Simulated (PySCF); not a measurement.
# Lr⁸¹⁺, Lr⁸²⁺: ionisation energy in even-tempered 16s13p7d4f3g

Aim: the ionisation energy of lawrencium from differences of total energies, at each level of theory, and how far each lands from the tabulated value where there is one.

The numbers are computed with PySCF 2.14.0 (unrestricted determinants in a Gaussian basis, no spin-orbit coupling in the energies), except any that are marked as measured or tabulated.

## (1) The system

* Element: lawrencium (Z = 103)
* Basis: an even-tempered Gaussian basis (16 s from 30 bohr⁻², ratio 2.5; 13 p from 39 bohr⁻², ratio 2.5; 7 d from 39 bohr⁻², ratio 2.5; 4 f from 140 bohr⁻², ratio 2.7; 3 g from 210 bohr⁻², ratio 2.7)
* Hamiltonian: scalar relativity by spin-free X2C-1e
* State 1: Lr⁸¹⁺: [Ar] 3d4, high-spin 5D determinant
* State 2: Lr⁸²⁺: [Ar] 3d3, high-spin 4F determinant
* Methods: UHF, LDA, PBE, PBE0, r2SCAN, B3LYP, r2SCANh, MP2
* Core shells frozen in the correlated runs: outer shells: [Ne] (for Lr⁸¹⁺)

Outer shells as boxes (Hund's rule):

Lr81+ [Ar] 3d4
```
[Ar] core
3d [↑ ][↑ ][↑ ][↑ ][  ]
```

Lr82+ [Ar] 3d3
```
[Ar] core
3d [↑ ][↑ ][↑ ][  ][  ]
```

One driver process ran all states and methods and kept the integrals in memory. Each run is shown as a PySCF script that sums up its settings (the driver passes frozen orbitals as a list and adds second-order terms of double hybrids); the logs are those of the runs themselves. The driver starts from symmetry-adapted Hartree-Fock orbitals, holds the occupation by maximum overlap and uses a logarithmic radial grid for functionals, so a plain start would take other cycles.

The integrals over 145 functions and the set-up took 0.93 s of CPU time.

## (2) Lr⁸¹⁺: the ladder of methods

UHF:

Input file input.py:

```python
from pyscf import gto, scf, dft, mp, cc
mol = gto.M(atom="Lr 0 0 0", charge=81, spin=4, symmetry="D2h",
            basis=gto.etbs([(0, 16, 30, 2.5), (1, 13, 39, 2.5), (2, 7, 39, 2.5), (3, 4, 140, 2.7), (4, 3, 210, 2.7)]),
            nucmod="G")
mf = scf.UHF(mol).sfx2c1e()
mf.irrep_nelec = {'Ag': (4, 3), 'B1g': (1, 0), 'B2g': (1, 0), 'B3g': (1, 0), 'B1u': (2, 2), 'B2u': (2, 2), 'B3u': (2, 2)}
mf.kernel()
```

Output:

```text
damping factor = 0
level_shift factor = 0
DIIS = <class 'pyscf.scf.diis.CDIIS'>
diis_start_cycle = 1
diis_space = 10
diis_damp = 0
SCF conv_tol = 1e-09
SCF conv_tol_grad = None
number electrons alpha = 13  beta = 9
cycle= 1 E= -29622.9132822841  delta_E= -0.00844  |g|= 0.0488  |ddm|= 0.00736
cycle= 2 E= -29622.9132922722  delta_E= -9.99e-06  |g|= 0.00236  |ddm|= 0.000353
cycle= 3 E= -29622.9132923075  delta_E= -3.53e-08  |g|= 6e-05  |ddm|= 2.44e-05
cycle= 4 E= -29622.9132923076  delta_E= -3.64e-11  |g|= 3.12e-07  |ddm|= 6.58e-07
converged SCF energy = -29622.9132923076  <S^2> = 6.0000562  2S+1 = 5.0000225
```

It used 15 s of CPU time after the integrals (shared host).

Orbital energies by shell (radii are means over both spins):

| shell | electrons | mean orbital energy (eV) | spread (eV) | rms radius (bohr) |
| --- | --- | --- | --- | --- |
| 1s α | 1 | -161028.6 | 0 | 0.0127 |
| 1s β | 1 | -161027.6 | 0 | 0.0127 |
| 2s α | 1 | -37160.6 | 0 | 0.0513 |
| 2s β | 1 | -37112.1 | 0 | 0.0513 |
| 2p α | 3 | -31166.9 | 3.185 | 0.0499 |
| 2p β | 3 | -31110.8 | 13.842 | 0.0499 |
| 3s α | 1 | -14200.7 | 0 | 0.128 |
| 3s β | 1 | -14130.2 | 0 | 0.128 |
| 3p α | 3 | -12499.6 | 7.114 | 0.133 |
| 3p β | 3 | -12419.2 | 16.973 | 0.133 |
| 3d α | 4 | -11307.4 | 17.686 | 0.121 |

⟨S²⟩ = 6.000, ⟨L²⟩ = 6.00.

Spin-orbit constants on these orbitals (cm⁻¹; bare nucleus, screened nucleus, mean field): 3d 1226000, 1107000, 1098000. To first order in LS coupling the lowest level has J = 0 and lies 204 eV below the centre of the term.

Spin-orbit coupling is strong in this species (close to jj coupling), so the high-spin LS determinant is a model state, not a physical level.

LDA:

input.py differs from the last one in:

```diff
@@ -4,3 +4,3 @@
             nucmod="G")
-mf = scf.UHF(mol).sfx2c1e()
+mf = dft.UKS(mol, xc="LDA,VWN").sfx2c1e()
 mf.irrep_nelec = {'Ag': (4, 3), 'B1g': (1, 0), 'B2g': (1, 0), 'B3g': (1, 0), 'B1u': (2, 2), 'B2u': (2, 2), 'B3u': (2, 2)}
```

Output:

```text
damping factor = 0
level_shift factor = 0
DIIS = <class 'pyscf.scf.diis.CDIIS'>
diis_start_cycle = 1
diis_space = 10
diis_damp = 0
SCF conv_tol = 1e-09
SCF conv_tol_grad = None
number electrons alpha = 13  beta = 9
XC functionals = LDA,VWN
    P. A. M. Dirac.,  Math. Proc. Cambridge Philos. Soc. 26, 376 (1930)
    F. Bloch.,  Z. Phys. 57, 545 (1929)
    S. H. Vosko, L. Wilk, and M. Nusair.,  Can. J. Phys. 58, 1200 (1980)
cycle= 1 E= -29607.6480018809  delta_E= -0.041  |g|= 0.124  |ddm|= 0.0231
cycle= 2 E= -29607.648011818  delta_E= -9.94e-06  |g|= 0.0062  |ddm|= 0.000396
cycle= 3 E= -29607.6480118655  delta_E= -4.75e-08  |g|= 0.000195  |ddm|= 3.11e-05
cycle= 4 E= -29607.6480118656  delta_E= -1.09e-10  |g|= 1.46e-06  |ddm|= 1.31e-06
converged SCF energy = -29607.6480118656  <S^2> = 6.0000127  2S+1 = 5.0000051
```

It used 0.69 s of CPU time after the integrals (shared host).

PBE:

input.py differs from the last one in:

```diff
@@ -4,3 +4,3 @@
             nucmod="G")
-mf = dft.UKS(mol, xc="LDA,VWN").sfx2c1e()
+mf = dft.UKS(mol, xc="PBE").sfx2c1e()
 mf.irrep_nelec = {'Ag': (4, 3), 'B1g': (1, 0), 'B2g': (1, 0), 'B3g': (1, 0), 'B1u': (2, 2), 'B2u': (2, 2), 'B3u': (2, 2)}
```

Output:

```text
damping factor = 0
level_shift factor = 0
DIIS = <class 'pyscf.scf.diis.CDIIS'>
diis_start_cycle = 1
diis_space = 10
diis_damp = 0
SCF conv_tol = 1e-09
SCF conv_tol_grad = None
number electrons alpha = 13  beta = 9
XC functionals = PBE
    J. P. Perdew, K. Burke, and M. Ernzerhof.,  Phys. Rev. Lett. 77, 3865 (1996)
    J. P. Perdew, K. Burke, and M. Ernzerhof.,  Phys. Rev. Lett. 78, 1396 (1997)
    J. P. Perdew, K. Burke, and M. Ernzerhof.,  Phys. Rev. Lett. 77, 3865 (1996)
    J. P. Perdew, K. Burke, and M. Ernzerhof.,  Phys. Rev. Lett. 78, 1396 (1997)
cycle= 1 E= -29629.8380165672  delta_E= -0.0443  |g|= 0.0792  |ddm|= 0.0169
cycle= 2 E= -29629.8380193696  delta_E= -2.8e-06  |g|= 0.00152  |ddm|= 0.000164
cycle= 3 E= -29629.8380193718  delta_E= -2.24e-09  |g|= 5.21e-05  |ddm|= 5.78e-06
cycle= 4 E= -29629.8380193718  delta_E= -1.46e-11  |g|= 1.57e-06  |ddm|= 2.97e-07
converged SCF energy = -29629.8380193718  <S^2> = 6.000016  2S+1 = 5.0000064
```

It used 0.98 s of CPU time after the integrals (shared host).

PBE0:

input.py differs from the last one in:

```diff
@@ -4,3 +4,3 @@
             nucmod="G")
-mf = dft.UKS(mol, xc="PBE").sfx2c1e()
+mf = dft.UKS(mol, xc="PBE0").sfx2c1e()
 mf.irrep_nelec = {'Ag': (4, 3), 'B1g': (1, 0), 'B2g': (1, 0), 'B3g': (1, 0), 'B1u': (2, 2), 'B2u': (2, 2), 'B3u': (2, 2)}
```

Output:

```text
damping factor = 0
level_shift factor = 0
DIIS = <class 'pyscf.scf.diis.CDIIS'>
diis_start_cycle = 1
diis_space = 10
diis_damp = 0
SCF conv_tol = 1e-09
SCF conv_tol_grad = None
number electrons alpha = 13  beta = 9
XC functionals = PBE0
    C. Adamo and V. Barone.,  J. Chem. Phys. 110, 6158 (1999)
    M. Ernzerhof and G. E. Scuseria.,  J. Chem. Phys. 110, 5029 (1999)
cycle= 1 E= -29628.3832099807  delta_E= -0.0272  |g|= 0.0559  |ddm|= 0.0132
cycle= 2 E= -29628.3832119752  delta_E= -1.99e-06  |g|= 0.00093  |ddm|= 0.000148
cycle= 3 E= -29628.3832119763  delta_E= -1.02e-09  |g|= 3.73e-05  |ddm|= 4.28e-06
cycle= 4 E= -29628.3832119763  delta_E= -5.09e-11  |g|= 1.49e-06  |ddm|= 2.11e-07
converged SCF energy = -29628.3832119763  <S^2> = 6.0000233  2S+1 = 5.0000093
```

It used 2.7 s of CPU time after the integrals (shared host).

r2SCAN:

input.py differs from the last one in:

```diff
@@ -4,3 +4,3 @@
             nucmod="G")
-mf = dft.UKS(mol, xc="PBE0").sfx2c1e()
+mf = dft.UKS(mol, xc="R2SCAN").sfx2c1e()
 mf.irrep_nelec = {'Ag': (4, 3), 'B1g': (1, 0), 'B2g': (1, 0), 'B3g': (1, 0), 'B1u': (2, 2), 'B2u': (2, 2), 'B3u': (2, 2)}
```

Output:

```text
damping factor = 0
level_shift factor = 0
DIIS = <class 'pyscf.scf.diis.CDIIS'>
diis_start_cycle = 1
diis_space = 10
diis_damp = 0
SCF conv_tol = 1e-09
SCF conv_tol_grad = None
number electrons alpha = 13  beta = 9
XC functionals = R2SCAN
    J. W. Furness, A. D. Kaplan, J. Ning, J. P. Perdew, and J. Sun.,  J. Phys. Chem. Lett. 11, 8208-8215 (2020)
    J. W. Furness, A. D. Kaplan, J. Ning, J. P. Perdew, and J. Sun.,  J. Phys. Chem. Lett. 11, 9248-9248 (2020)
    J. W. Furness, A. D. Kaplan, J. Ning, J. P. Perdew, and J. Sun.,  J. Phys. Chem. Lett. 11, 8208-8215 (2020)
    J. W. Furness, A. D. Kaplan, J. Ning, J. P. Perdew, and J. Sun.,  J. Phys. Chem. Lett. 11, 9248-9248 (2020)
cycle= 1 E= -29628.4344115241  delta_E= -0.0242  |g|= 0.0668  |ddm|= 0.0122
cycle= 2 E= -29628.4344138122  delta_E= -2.29e-06  |g|= 0.00143  |ddm|= 0.000161
cycle= 3 E= -29628.434413814  delta_E= -1.85e-09  |g|= 5.86e-05  |ddm|= 5.33e-06
cycle= 4 E= -29628.434413814  delta_E= -2.55e-11  |g|= 1.87e-06  |ddm|= 3.22e-07
converged SCF energy = -29628.434413814  <S^2> = 6.0000308  2S+1 = 5.0000123
```

CPU time 2.1 s on a shared host, the integrals not counted.

B3LYP:

input.py differs from the last one in:

```diff
@@ -4,3 +4,3 @@
             nucmod="G")
-mf = dft.UKS(mol, xc="R2SCAN").sfx2c1e()
+mf = dft.UKS(mol, xc="B3LYP").sfx2c1e()
 mf.irrep_nelec = {'Ag': (4, 3), 'B1g': (1, 0), 'B2g': (1, 0), 'B3g': (1, 0), 'B1u': (2, 2), 'B2u': (2, 2), 'B3u': (2, 2)}
```

Output:

```text
damping factor = 0
level_shift factor = 0
DIIS = <class 'pyscf.scf.diis.CDIIS'>
diis_start_cycle = 1
diis_space = 10
diis_damp = 0
SCF conv_tol = 1e-09
SCF conv_tol_grad = None
number electrons alpha = 13  beta = 9
XC functionals = B3LYP
    P. J. Stephens, F. J. Devlin, C. F. Chabalowski, and M. J. Frisch.,  J. Phys. Chem. 98, 11623 (1994)
cycle= 1 E= -29628.6151637131  delta_E= -0.03  |g|= 0.0551  |ddm|= 0.0145
cycle= 2 E= -29628.615165852  delta_E= -2.14e-06  |g|= 0.00135  |ddm|= 0.000172
cycle= 3 E= -29628.6151658544  delta_E= -2.38e-09  |g|= 6.68e-05  |ddm|= 6.95e-06
cycle= 4 E= -29628.6151658544  delta_E= -2.18e-11  |g|= 1.39e-06  |ddm|= 3.92e-07
converged SCF energy = -29628.6151658544  <S^2> = 6.0000202  2S+1 = 5.0000081
```

CPU time 2.8 s on a shared host, the integrals not counted.

r2SCANh:

input.py differs from the last one in:

```diff
@@ -4,3 +4,3 @@
             nucmod="G")
-mf = dft.UKS(mol, xc="B3LYP").sfx2c1e()
+mf = dft.UKS(mol, xc="HYB_MGGA_XC_R2SCANH").sfx2c1e()
 mf.irrep_nelec = {'Ag': (4, 3), 'B1g': (1, 0), 'B2g': (1, 0), 'B3g': (1, 0), 'B1u': (2, 2), 'B2u': (2, 2), 'B3u': (2, 2)}
```

Output:

```text
damping factor = 0
level_shift factor = 0
DIIS = <class 'pyscf.scf.diis.CDIIS'>
diis_start_cycle = 1
diis_space = 10
diis_damp = 0
SCF conv_tol = 1e-09
SCF conv_tol_grad = None
number electrons alpha = 13  beta = 9
XC functionals = HYB_MGGA_XC_R2SCANH
    M. Bursch, H. Neugebauer, S. Ehlert, and S. Grimme.,  J. Chem. Phys. 156, 134105 (2022)
cycle= 1 E= -29627.9966929616  delta_E= -0.0208  |g|= 0.0599  |ddm|= 0.0114
cycle= 2 E= -29627.9966951067  delta_E= -2.15e-06  |g|= 0.00123  |ddm|= 0.000155
cycle= 3 E= -29627.9966951082  delta_E= -1.49e-09  |g|= 5.16e-05  |ddm|= 4.85e-06
cycle= 4 E= -29627.9966951082  delta_E= -4e-11  |g|= 1.72e-06  |ddm|= 2.83e-07
converged SCF energy = -29627.9966951082  <S^2> = 6.0000327  2S+1 = 5.0000131
```

CPU time 3.8 s on a shared host, the integrals not counted.

MP2 (outer shells):

input.py differs from the last one in:

```diff
@@ -4,4 +4,5 @@
             nucmod="G")
-mf = dft.UKS(mol, xc="HYB_MGGA_XC_R2SCANH").sfx2c1e()
+mf = scf.UHF(mol).sfx2c1e()
 mf.irrep_nelec = {'Ag': (4, 3), 'B1g': (1, 0), 'B2g': (1, 0), 'B3g': (1, 0), 'B1u': (2, 2), 'B2u': (2, 2), 'B3u': (2, 2)}
 mf.kernel()
+mp.UMP2(mf, frozen=5).kernel()
```

This step left no log, only its results.

CPU time 1.7 s on a shared host, the integrals not counted.

With 12 electrons correlated, the MP2 correlation energy is -0.51660 hartree (-0.17403 same spin, -0.34257 opposite spin); the SCS form gives -0.46910. Largest pairs of shells: 3p-3d -0.1975, 3p-3p -0.1749, 3s-3p -0.0550, 3d-3d -0.0454, 3s-3d -0.0354.

Radial density 4πr²ρ of Lr⁸¹⁺ at UHF, without picture-change correction:

| r (bohr) | density | spin density |
| --- | --- | --- |
| 0.000242 | 17.2 | -0.001 |
| 0.000408 | 29.7 | -0.001 |
| 0.000686 | 49.9 | -0.002 |
| 0.00115 | 79.0 | -0.003 |
| 0.00194 | 117 | -0.004 |
| 0.00326 | 155 | -0.005 |
| 0.00549 | 171 | -0.004 |
| 0.00923 | 150 | 0.012 |
| 0.0155 | 131 | 0.190 |
| 0.0261 | 180 | 1.805 |
| 0.0439 | 174 | 11.073 |
| 0.0739 | 105 | 33.372 |
| 0.124 | 111 | 30.814 |
| 0.209 | 14.9 | 3.891 |
| 0.352 | 0.0997 | 0.031 |

(Part 1 of 2 ends here.)
